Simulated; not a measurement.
# Shell filling in a hard-walled sphere of radius 1.59 bohr*, with a point charge of +1 at the centre, N = 11 to 24

Which level does each new electron take in a hard-walled sphere of radius 1.59 bohr*, with a point charge of +1 at the centre, and at which counts is the dot hardest to charge further? Each count tries a few candidate levels and keeps the lowest.

Method: non-relativistic spin-polarised Kohn-Sham, PBE, spherically averaged shells; computed with a radial solver, version 2.

### 1 The model

| Item | Value |
| --- | --- |
| well | a hard-walled sphere of radius 1.59 bohr*, with a point charge of +1 at the centre |
| functional | PBE |
| levels | named by radial order: 1s, 1p, 1d, 2s, 1f and so on |
| units | effective atomic units, hartree* and bohr* |
| configuration carried in | 1s2 1p6 1d(up 2, down 0) (N = 10, energy 68.233235) |

### 2 N = 11

Next run: add 1d up. Settings of this run:

```ini
kind = hard wall
xc = PBE
radius = 1.59  # bohr
z = 1  # e
electrons = 11
background = 0  # e
configuration = 1s2 1p6 1d(up 3, down 0)
```

Launch:

```console
> python run_model.py task.json out
```

task.json names the series; the program runs every candidate in turn, and a move starts from the lowest state found so far. In the records, mag is the spin moment and err the last SCF error; their hartree and bohr are effective units.

Results of the run (chosen fields of its result record, rounded):

```text
{
  "status": "converged",
  "energy_total [hartree]": 82.0713341,
  "energy_kinetic [hartree]": 48.26667,
  "energy_external [hartree]": -12.54418,
  "energy_hartree [hartree]": 55.65344,
  "energy_xc [hartree]": -9.304602,
  "energy_background [hartree]": 0.0,
  "orbitals [level, occupation, hartree, mean radius in bohr]": [
    ["1s up", 1, 10.0901, 0.840678],
    ["1p up", 3, 11.9035, 0.986692],
    ["1d up", 3, 14.2355, 1.06208],
    ["1s down", 1, 10.2048, 0.830757],
    ["1p down", 3, 12.0621, 0.983013]
  ],
  "r2_mean [bohr^2]": 1.025672,
  "mag [bohr magneton]": 3,
  "err": 6.2e-10
}
```

Next run: add 1d down. Changed: configuration = 1s2 1p6 1d(up 2, down 1).

Result:

```text
{
  "status": "converged",
  "energy_total [hartree]": 82.1882803,
  "energy_kinetic [hartree]": 48.26788,
  "energy_external [hartree]": -12.54038,
  "energy_hartree [hartree]": 55.64665,
  "energy_xc [hartree]": -9.185873,
  "energy_background [hartree]": 0.0,
  "orbitals [level, occupation, hartree, mean radius in bohr]": [
    ["1s up", 1, 10.1234, 0.837929],
    ["1p up", 3, 11.9488, 0.985777],
    ["1d up", 2, 14.2855, 1.06172],
    ["1s down", 1, 10.161, 0.834723],
    ["1p down", 3, 12.0006, 0.984605],
    ["1d down", 1, 14.3433, 1.0612]
  ],
  "r2_mean [bohr^2]": 1.02592,
  "mag [bohr magneton]": 1,
  "err": 2.6e-10
}
```

Next run: add 2s up. Changed: configuration = 1s2 1p6 1d(up 2, down 0) 2s(up 1, down 0).

Result:

```text
{
  "status": "converged",
  "energy_total [hartree]": 83.2440677,
  "energy_kinetic [hartree]": 49.61129,
  "energy_external [hartree]": -13.57541,
  "energy_hartree [hartree]": 56.53166,
  "energy_xc [hartree]": -9.323472,
  "energy_background [hartree]": 0.0,
  "orbitals [level, occupation, hartree, mean radius in bohr]": [
    ["1s up", 1, 10.2008, 0.848771],
    ["1p up", 3, 11.9787, 0.991005],
    ["1d up", 2, 14.2891, 1.06464],
    ["2s up", 1, 15.5105, 0.745843],
    ["1s down", 1, 10.3652, 0.855334],
    ["1p down", 3, 12.1168, 0.989256]
  ],
  "r2_mean [bohr^2]": 0.9971022,
  "mag [bohr magneton]": 3,
  "err": 8.3e-10
}
```

Next run: move 1d up to 1d down: the same state as a run above.

| candidate | configuration | above the lowest (hartree*) |
| --- | --- | --- |
| add 1d up | 1s2 1p6 1d(up 3, down 0) | lowest |
| add 1d down | 1s2 1p6 1d(up 2, down 1) | 0.117 |
| add 2s up | 1s2 1p6 1d(up 2, down 0) 2s(up 1, down 0) | 1.17 |
| move 1d up to 1d down | 1s2 1p6 1d(up 2, down 1) | 0.117 |

Kept: 1s2 1p6 1d(up 3, down 0).

### 3 12 electrons

Next run: add 1d up. Settings of this run:

```ini
kind = hard wall
xc = PBE
radius = 1.59  # bohr
z = 1  # e
electrons = 12
background = 0  # e
configuration = 1s2 1p6 1d(up 4, down 0)
```

Results of the run (chosen fields of its result record, rounded):

```text
{
  "status": "converged",
  "energy_total [hartree]": 96.7053469,
  "energy_kinetic [hartree]": 55.03889,
  "energy_external [hartree]": -13.45743,
  "energy_hartree [hartree]": 65.57481,
  "energy_xc [hartree]": -10.45092,
  "energy_background [hartree]": 0.0,
  "orbitals [level, occupation, hartree, mean radius in bohr]": [
    ["1s up", 1, 10.943, 0.848386],
    ["1p up", 3, 12.7228, 0.991111],
    ["1d up", 4, 15.0329, 1.0651],
    ["1s down", 1, 11.0899, 0.83626],
    ["1p down", 3, 12.9223, 0.986753]
  ],
  "r2_mean [bohr^2]": 1.0459,
  "mag [bohr magneton]": 4,
  "err": 6.9e-10
}
```

Next run: add 1d down. Changed: configuration = 1s2 1p6 1d(up 3, down 1).

Result:

```text
{
  "status": "converged",
  "energy_total [hartree]": 96.8693304,
  "energy_kinetic [hartree]": 55.04092,
  "energy_external [hartree]": -13.45264,
  "energy_hartree [hartree]": 65.56577,
  "energy_xc [hartree]": -10.28472,
  "energy_background [hartree]": 0.0,
  "orbitals [level, occupation, hartree, mean radius in bohr]": [
    ["1s up", 1, 10.9736, 0.846015],
    ["1p up", 3, 12.7634, 0.990377],
    ["1d up", 3, 15.0772, 1.06483],
    ["1s down", 1, 11.0458, 0.840183],
    ["1p down", 3, 12.8609, 0.988322],
    ["1d down", 1, 15.1851, 1.06394]
  ],
  "r2_mean [bohr^2]": 1.046192,
  "mag [bohr magneton]": 2,
  "err": 6e-10
}
```

Next run: add 2s up. Changed: configuration = 1s2 1p6 1d(up 3, down 0) 2s(up 1, down 0).

Result:

```text
{
  "status": "converged",
  "energy_total [hartree]": 97.9306245,
  "energy_kinetic [hartree]": 56.38631,
  "energy_external [hartree]": -14.49496,
  "energy_hartree [hartree]": 66.48319,
  "energy_xc [hartree]": -10.44392,
  "energy_background [hartree]": 0.0,
  "orbitals [level, occupation, hartree, mean radius in bohr]": [
    ["1s up", 1, 11.0504, 0.856454],
    ["1p up", 3, 12.7955, 0.995353],
    ["1d up", 3, 15.0845, 1.06758],
    ["2s up", 1, 16.3605, 0.742596],
    ["1s down", 1, 11.2496, 0.860977],
    ["1p down", 3, 12.9773, 0.993012]
  ],
  "r2_mean [bohr^2]": 1.019163,
  "mag [bohr magneton]": 4,
  "err": 8.9e-10
}
```

Next run: move 1d up to 1d down: the same state as a run above.

| candidate | configuration | above the lowest (hartree*) |
| --- | --- | --- |
| add 1d up | 1s2 1p6 1d(up 4, down 0) | lowest |
| add 1d down | 1s2 1p6 1d(up 3, down 1) | 0.164 |
| add 2s up | 1s2 1p6 1d(up 3, down 0) 2s(up 1, down 0) | 1.23 |
| move 1d up to 1d down | 1s2 1p6 1d(up 3, down 1) | 0.164 |

Lowest: 1s2 1p6 1d(up 4, down 0).

From the same record, its empty bound levels (hartree) and its density (bohr, e/bohr³):

```text
empty: [["2s up", 16.247], ["1f up", 17.909], ["2p up", 20.631], ["1d down", 15.254], ["2s down", 16.337], ["1f down", 18.142], ["2p down", 20.744]]
r: [0.04091, 0.1203, 0.1996, 0.279, 0.3583, 0.4377, 0.5171, 0.5964, 0.6758, 0.7551, 0.8345, 0.9139, 0.9932, 1.073, 1.152, 1.231, 1.311, 1.39, 1.469, 1.549]
n: [0.9885, 0.8929, 0.8578, 0.8722, 0.9275, 1.016, 1.127, 1.249, 1.367, 1.462, 1.516, 1.51, 1.431, 1.274, 1.051, 0.7837, 0.5066, 0.2681, 0.09735, 0.01073]
```

### 4 N = 13

Next run: add 1d up. Settings of this run:

```ini
kind = hard wall
xc = PBE
radius = 1.59  # bohr
z = 1  # e
electrons = 13
background = 0  # e
configuration = 1s2 1p6 1d(up 5, down 0)
```

Results of the run (chosen fields of its result record, rounded):

```text
{
  "status": "converged",
  "energy_total [hartree]": 112.137642,
  "energy_kinetic [hartree]": 61.84308,
  "energy_external [hartree]": -14.36719,
  "energy_hartree [hartree]": 76.30443,
  "energy_xc [hartree]": -11.64269,
  "energy_background [hartree]": 0.0,
  "orbitals [level, occupation, hartree, mean radius in bohr]": [
    ["1s up", 1, 11.7944, 0.855767],
    ["1p up", 3, 13.5426, 0.995332],
    ["1d up", 5, 15.8319, 1.06799],
    ["1s down", 1, 11.9716, 0.84176],
    ["1p down", 3, 13.7796, 0.990436]
  ],
  "r2_mean [bohr^2]": 1.063739,
  "mag [bohr magneton]": 5,
  "err": 6.8e-10
}
```

Next run: add 1d down. Changed: configuration = 1s2 1p6 1d(up 4, down 1).

Result:

```text
{
  "status": "converged",
  "energy_total [hartree]": 112.343809,
  "energy_kinetic [hartree]": 61.84598,
  "energy_external [hartree]": -14.3617,
  "energy_hartree [hartree]": 76.29354,
  "energy_xc [hartree]": -11.43401,
  "energy_background [hartree]": 0.0,
  "orbitals [level, occupation, hartree, mean radius in bohr]": [
    ["1s up", 1, 11.8228, 0.853683],
    ["1p up", 3, 13.5797, 0.994725],
    ["1d up", 4, 15.8721, 1.06778],
    ["1s down", 1, 11.9272, 0.845643],
    ["1p down", 3, 13.7184, 0.991981],
    ["1d down", 1, 16.0245, 1.06662]
  ],
  "r2_mean [bohr^2]": 1.064051,
  "mag [bohr magneton]": 3,
  "err": 7.6e-10
}
```

Next run: add 2s up. Changed: configuration = 1s2 1p6 1d(up 4, down 0) 2s(up 1, down 0).

Result:

```text
{
  "status": "converged",
  "energy_total [hartree]": 113.41378,
  "energy_kinetic [hartree]": 63.19312,
  "energy_external [hartree]": -15.41071,
  "energy_hartree [hartree]": 77.2429,
  "energy_xc [hartree]": -11.61153,
  "energy_background [hartree]": 0.0,
  "orbitals [level, occupation, hartree, mean radius in bohr]": [
    ["1s up", 1, 11.899, 0.863787],
    ["1p up", 3, 13.6133, 0.999514],
    ["1d up", 4, 15.8821, 1.07042],
    ["2s up", 1, 17.2107, 0.739527],
    ["1s down", 1, 12.1305, 0.866565],
    ["1p down", 3, 13.8348, 0.996704]
  ],
  "r2_mean [bohr^2]": 1.03857,
  "mag [bohr magneton]": 5,
  "err": 9.4e-10
}
```

Next run: move 1d up to 1d down: the same state as a run above.

| candidate | configuration | above the lowest (hartree*) |
| --- | --- | --- |
| add 1d up | 1s2 1p6 1d(up 5, down 0) | lowest |
| add 1d down | 1s2 1p6 1d(up 4, down 1) | 0.206 |
| add 2s up | 1s2 1p6 1d(up 4, down 0) 2s(up 1, down 0) | 1.28 |
| move 1d up to 1d down | 1s2 1p6 1d(up 4, down 1) | 0.206 |

Kept: 1s2 1p6 1d(up 5, down 0).

### 5 N = 14

Next run: add 1d down. Settings of this run:

```ini
kind = hard wall
xc = PBE
radius = 1.59  # bohr
z = 1  # e
electrons = 14
background = 0  # e
configuration = 1s2 1p6 1d(up 5, down 1)
```

Results of the run (chosen fields of its result record, rounded):

```text
{
  "status": "converged",
  "energy_total [hartree]": 128.614145,
  "energy_kinetic [hartree]": 68.6843,
  "energy_external [hartree]": -15.26749,
  "energy_hartree [hartree]": 87.82607,
  "energy_xc [hartree]": -12.62873,
  "energy_background [hartree]": 0.0,
  "orbitals [level, occupation, hartree, mean radius in bohr]": [
    ["1s up", 1, 12.6706, 0.861018],
    ["1p up", 3, 14.3966, 0.998878],
    ["1d up", 5, 16.6688, 1.07062],
    ["1s down", 1, 12.8054, 0.851087],
    ["1p down", 3, 14.573, 0.995582],
    ["1d down", 1, 16.8615, 1.06925]
  ],
  "r2_mean [bohr^2]": 1.080007,
  "mag [bohr magneton]": 4,
  "err": 8.6e-10
}
```

Next run: add 2s up. Changed: configuration = 1s2 1p6 1d(up 5, down 0) 2s(up 1, down 0).

Result:

```text
{
  "status": "converged",
  "energy_total [hartree]": 129.695222,
  "energy_kinetic [hartree]": 70.03308,
  "energy_external [hartree]": -16.32272,
  "energy_hartree [hartree]": 88.80699,
  "energy_xc [hartree]": -12.82213,
  "energy_background [hartree]": 0.0,
  "orbitals [level, occupation, hartree, mean radius in bohr]": [
    ["1s up", 1, 12.7461, 0.870832],
    ["1p up", 3, 14.4315, 1.00352],
    ["1d up", 5, 16.6809, 1.07317],
    ["2s up", 1, 18.0606, 0.736594],
    ["1s down", 1, 13.0078, 0.872095],
    ["1p down", 3, 14.6894, 1.00033]
  ],
  "r2_mean [bohr^2]": 1.055877,
  "mag [bohr magneton]": 6,
  "err": 8.8e-10
}
```

Next run: add 2s down. Changed: configuration = 1s2 1p6 1d(up 5, down 0) 2s(up 0, down 1).

Result:

```text
{
  "status": "converged",
  "energy_total [hartree]": 129.797978,
  "energy_kinetic [hartree]": 70.06743,
  "energy_external [hartree]": -16.31208,
  "energy_hartree [hartree]": 88.76791,
  "energy_xc [hartree]": -12.72528,
  "energy_background [hartree]": 0.0,
  "orbitals [level, occupation, hartree, mean radius in bohr]": [
    ["1s up", 1, 12.8177, 0.883991],
    ["1p up", 3, 14.4513, 1.00466],
    ["1d up", 5, 16.6951, 1.07282],
    ["1s down", 1, 12.9225, 0.859094],
    ["1p down", 3, 14.6562, 0.999879],
    ["2s down", 1, 18.1567, 0.743413]
  ],
  "r2_mean [bohr^2]": 1.056763,
  "mag [bohr magneton]": 4,
  "err": 1.2e-09
}
```

Next run: move 1d up to 1d down. Changed: configuration = 1s2 1p6 1d(up 4, down 2).

Result:

```text
{
  "status": "converged",
  "energy_total [hartree]": 128.757432,
  "energy_kinetic [hartree]": 68.68651,
  "energy_external [hartree]": -15.26426,
  "energy_hartree [hartree]": 87.81919,
  "energy_xc [hartree]": -12.48402,
  "energy_background [hartree]": 0.0,
  "orbitals [level, occupation, hartree, mean radius in bohr]": [
    ["1s up", 1, 12.6997, 0.859002],
    ["1p up", 3, 14.4341, 0.998283],
    ["1d up", 4, 16.7092, 1.07041],
    ["1s down", 1, 12.7664, 0.854172],
    ["1p down", 3, 14.5209, 0.996705],
    ["1d down", 2, 16.8039, 1.06976]
  ],
  "r2_mean [bohr^2]": 1.080183,
  "mag [bohr magneton]": 2,
  "err": 7e-10
}
```

| candidate | configuration | above the lowest (hartree*) |
| --- | --- | --- |
| add 1d down | 1s2 1p6 1d(up 5, down 1) | lowest |
| add 2s up | 1s2 1p6 1d(up 5, down 0) 2s(up 1, down 0) | 1.08 |
| add 2s down | 1s2 1p6 1d(up 5, down 0) 2s(up 0, down 1) | 1.18 |
| move 1d up to 1d down | 1s2 1p6 1d(up 4, down 2) | 0.143 |

Kept: 1s2 1p6 1d(up 5, down 1).

### 6 N = 15

Next run: add 1d down. Settings of this run:

```ini
kind = hard wall
xc = PBE
radius = 1.59  # bohr
z = 1  # e
electrons = 15
background = 0  # e
configuration = 1s2 1p6 1d(up 5, down 2)
```

Results of the run (chosen fields of its result record, rounded):

```text
{
  "status": "converged",
  "energy_total [hartree]": 145.863739,
  "energy_kinetic [hartree]": 75.56004,
  "energy_external [hartree]": -16.16624,
  "energy_hartree [hartree]": 100.1514,
  "energy_xc [hartree]": -13.68141,
  "energy_background [hartree]": 0.0,
  "orbitals [level, occupation, hartree, mean radius in bohr]": [
    ["1s up", 1, 13.5441, 0.866282],
    ["1p up", 3, 15.2482, 1.00237],
    ["1d up", 5, 17.5037, 1.07319],
    ["1s down", 1, 13.6411, 0.85956],
    ["1p down", 3, 15.3729, 1.00023],
    ["1d down", 2, 17.6388, 1.07233]
  ],
  "r2_mean [bohr^2]": 1.094622,
  "mag [bohr magneton]": 3,
  "err": 9.8e-10
}
```

Next run: add 2s up. Changed: configuration = 1s2 1p6 1d(up 5, down 1) 2s(up 1, down 0).

Result:

```text
{
  "status": "converged",
  "energy_total [hartree]": 147.03253,
  "energy_kinetic [hartree]": 76.91894,
  "energy_external [hartree]": -17.22523,
  "energy_hartree [hartree]": 101.1536,
  "energy_xc [hartree]": -13.81482,
  "energy_background [hartree]": 0.0,
  "orbitals [level, occupation, hartree, mean radius in bohr]": [
    ["1s up", 1, 13.6182, 0.875984],
    ["1p up", 3, 15.2828, 1.00697],
    ["1d up", 5, 17.5159, 1.07573],
    ["2s up", 1, 18.9215, 0.734622],
    ["1s down", 1, 13.8347, 0.880954],
    ["1p down", 3, 15.4806, 1.00527],
    ["1d down", 1, 17.7219, 1.07417]
  ],
  "r2_mean [bohr^2]": 1.071864,
  "mag [bohr magneton]": 5,
  "err": 1.2e-09
}
```

Next run: add 2s down. Changed: configuration = 1s2 1p6 1d(up 5, down 1) 2s(up 0, down 1).

Result:

```text
{
  "status": "converged",
  "energy_total [hartree]": 147.107702,
  "energy_kinetic [hartree]": 76.94539,
  "energy_external [hartree]": -17.21877,
  "energy_hartree [hartree]": 101.1257,
  "energy_xc [hartree]": -13.7446,
  "energy_background [hartree]": 0.0,
  "orbitals [level, occupation, hartree, mean radius in bohr]": [
    ["1s up", 1, 13.6907, 0.889335],
    ["1p up", 3, 15.3033, 1.00818],
    ["1d up", 5, 17.5304, 1.07542],
    ["1s down", 1, 13.7529, 0.867518],
    ["1p down", 3, 15.4517, 1.00445],
    ["1d down", 1, 17.6971, 1.07491],
    ["2s down", 1, 18.9927, 0.739375]
  ],
  "r2_mean [bohr^2]": 1.072441,
  "mag [bohr magneton]": 3,
  "err": 1.3e-09
}
```

Next run: move 1d up to 1d down. Changed: configuration = 1s2 1p6 1d(up 4, down 3).

Result:

```text
{
  "status": "converged",
  "energy_total [hartree]": 145.95342,
  "energy_kinetic [hartree]": 75.56149,
  "energy_external [hartree]": -16.16448,
  "energy_hartree [hartree]": 100.1474,
  "energy_xc [hartree]": -13.59096,
  "energy_background [hartree]": 0.0,
  "orbitals [level, occupation, hartree, mean radius in bohr]": [
    ["1s up", 1, 13.5737, 0.864318],
    ["1p up", 3, 15.2859, 1.00179],
    ["1d up", 4, 17.5441, 1.07297],
    ["1s down", 1, 13.6058, 0.862112],
    ["1p down", 3, 15.3271, 1.00109],
    ["1d down", 3, 17.5888, 1.07269]
  ],
  "r2_mean [bohr^2]": 1.094714,
  "mag [bohr magneton]": 1,
  "err": 7.9e-10
}
```

| candidate | configuration | above the lowest (hartree*) |
| --- | --- | --- |
| add 1d down | 1s2 1p6 1d(up 5, down 2) | lowest |
| add 2s up | 1s2 1p6 1d(up 5, down 1) 2s(up 1, down 0) | 1.17 |
| add 2s down | 1s2 1p6 1d(up 5, down 1) 2s(up 0, down 1) | 1.24 |
| move 1d up to 1d down | 1s2 1p6 1d(up 4, down 3) | 0.0897 |

Kept: 1s2 1p6 1d(up 5, down 2).

From the same record, its empty bound levels (hartree) and its density (bohr, e/bohr³):

```text
empty: [["2s up", 18.822], ["1f up", 20.334], ["2p up", 23.19], ["2s down", 18.874], ["1f down", 20.474], ["2p down", 23.263]]
r: [0.04185, 0.1212, 0.2005, 0.2798, 0.3591, 0.4384, 0.5177, 0.597, 0.6763, 0.7556, 0.835, 0.9143, 0.9936, 1.073, 1.152, 1.232, 1.311, 1.39, 1.469, 1.549]
n: [0.8754, 0.7928, 0.7669, 0.7911, 0.8617, 0.975, 1.125, 1.299, 1.482, 1.651, 1.779, 1.837, 1.801, 1.656, 1.407, 1.073, 0.7122, 0.3834, 0.1409, 0.01564]
```

### 7 Electron number 16

Next run: add 1d down. Settings of this run:

```ini
kind = hard wall
xc = PBE
radius = 1.59  # bohr
z = 1  # e
electrons = 16
background = 0  # e
configuration = 1s2 1p6 1d(up 5, down 3)
```

Results of the run (chosen fields of its result record, rounded):

```text
{
  "status": "converged",
  "energy_total [hartree]": 163.893581,
  "energy_kinetic [hartree]": 82.47122,
  "energy_external [hartree]": -17.06283,
  "energy_hartree [hartree]": 113.2761,
  "energy_xc [hartree]": -14.79087,
  "energy_background [hartree]": 0.0,
  "orbitals [level, occupation, hartree, mean radius in bohr]": [
    ["1s up", 1, 14.4147, 0.871535],
    ["1p up", 3, 16.0974, 1.0058],
    ["1d up", 5, 18.3364, 1.0757],
    ["1s down", 1, 14.4771, 0.867439],
    ["1p down", 3, 16.1764, 1.00455],
    ["1d down", 3, 18.4216, 1.07521]
  ],
  "r2_mean [bohr^2]": 1.107908,
  "mag [bohr magneton]": 2,
  "err": 9e-10
}
```

Next run: add 2s up. Changed: configuration = 1s2 1p6 1d(up 5, down 2) 2s(up 1, down 0).

Result:

```text
{
  "status": "converged",
  "energy_total [hartree]": 165.141994,
  "energy_kinetic [hartree]": 83.83935,
  "energy_external [hartree]": -18.1262,
  "energy_hartree [hartree]": 114.3014,
  "energy_xc [hartree]": -14.87255,
  "energy_background [hartree]": 0.0,
  "orbitals [level, occupation, hartree, mean radius in bohr]": [
    ["1s up", 1, 14.4876, 0.88112],
    ["1p up", 3, 16.1317, 1.01037],
    ["1d up", 5, 18.3488, 1.07824],
    ["2s up", 1, 19.7814, 0.732599],
    ["1s down", 1, 14.6638, 0.888975],
    ["1p down", 3, 16.2781, 1.00975],
    ["1d down", 2, 18.4981, 1.07717]
  ],
  "r2_mean [bohr^2]": 1.086325,
  "mag [bohr magneton]": 4,
  "err": 1.4e-09
}
```

Next run: add 2s down. Changed: configuration = 1s2 1p6 1d(up 5, down 2) 2s(up 0, down 1).

Result:

```text
{
  "status": "converged",
  "energy_total [hartree]": 165.194411,
  "energy_kinetic [hartree]": 83.85855,
  "energy_external [hartree]": -18.12249,
  "energy_hartree [hartree]": 114.2822,
  "energy_xc [hartree]": -14.8239,
  "energy_background [hartree]": 0.0,
  "orbitals [level, occupation, hartree, mean radius in bohr]": [
    ["1s up", 1, 14.5605, 0.894616],
    ["1p up", 3, 16.1527, 1.01164],
    ["1d up", 5, 18.3635, 1.07796],
    ["1s down", 1, 14.5846, 0.875311],
    ["1p down", 3, 16.2519, 1.00869],
    ["1d down", 2, 18.4771, 1.07772],
    ["2s down", 1, 19.8314, 0.735756]
  ],
  "r2_mean [bohr^2]": 1.086685,
  "mag [bohr magneton]": 2,
  "err": 1.4e-09
}
```

Next run: move 1d up to 1d down. Changed: configuration = 1s2 1p6 1d(up 4, down 4).

Result:

```text
{
  "status": "converged",
  "energy_total [hartree]": 163.936062,
  "energy_kinetic [hartree]": 82.47193,
  "energy_external [hartree]": -17.06209,
  "energy_hartree [hartree]": 113.2743,
  "energy_xc [hartree]": -14.74807,
  "energy_background [hartree]": 0.0,
  "orbitals [level, occupation, hartree, mean radius in bohr]": [
    ["1s up", 1, 14.4447, 0.869612],
    ["1p up", 3, 16.1351, 1.00523],
    ["1d up", 4, 18.3769, 1.07549],
    ["1s down", 1, 14.4447, 0.869612],
    ["1p down", 3, 16.1351, 1.00523],
    ["1d down", 4, 18.3769, 1.07549]
  ],
  "r2_mean [bohr^2]": 1.107945,
  "mag [bohr magneton]": 0,
  "err": 2.9e-10
}
```

| candidate | configuration | above the lowest (hartree*) |
| --- | --- | --- |
| add 1d down | 1s2 1p6 1d(up 5, down 3) | lowest |
| add 2s up | 1s2 1p6 1d(up 5, down 2) 2s(up 1, down 0) | 1.25 |
| add 2s down | 1s2 1p6 1d(up 5, down 2) 2s(up 0, down 1) | 1.30 |
| move 1d up to 1d down | 1s2 1p6 1d(up 4, down 4) | 0.0425 |

The series goes on from 1s2 1p6 1d(up 5, down 3).

(Part 1 of 3 ends here.)
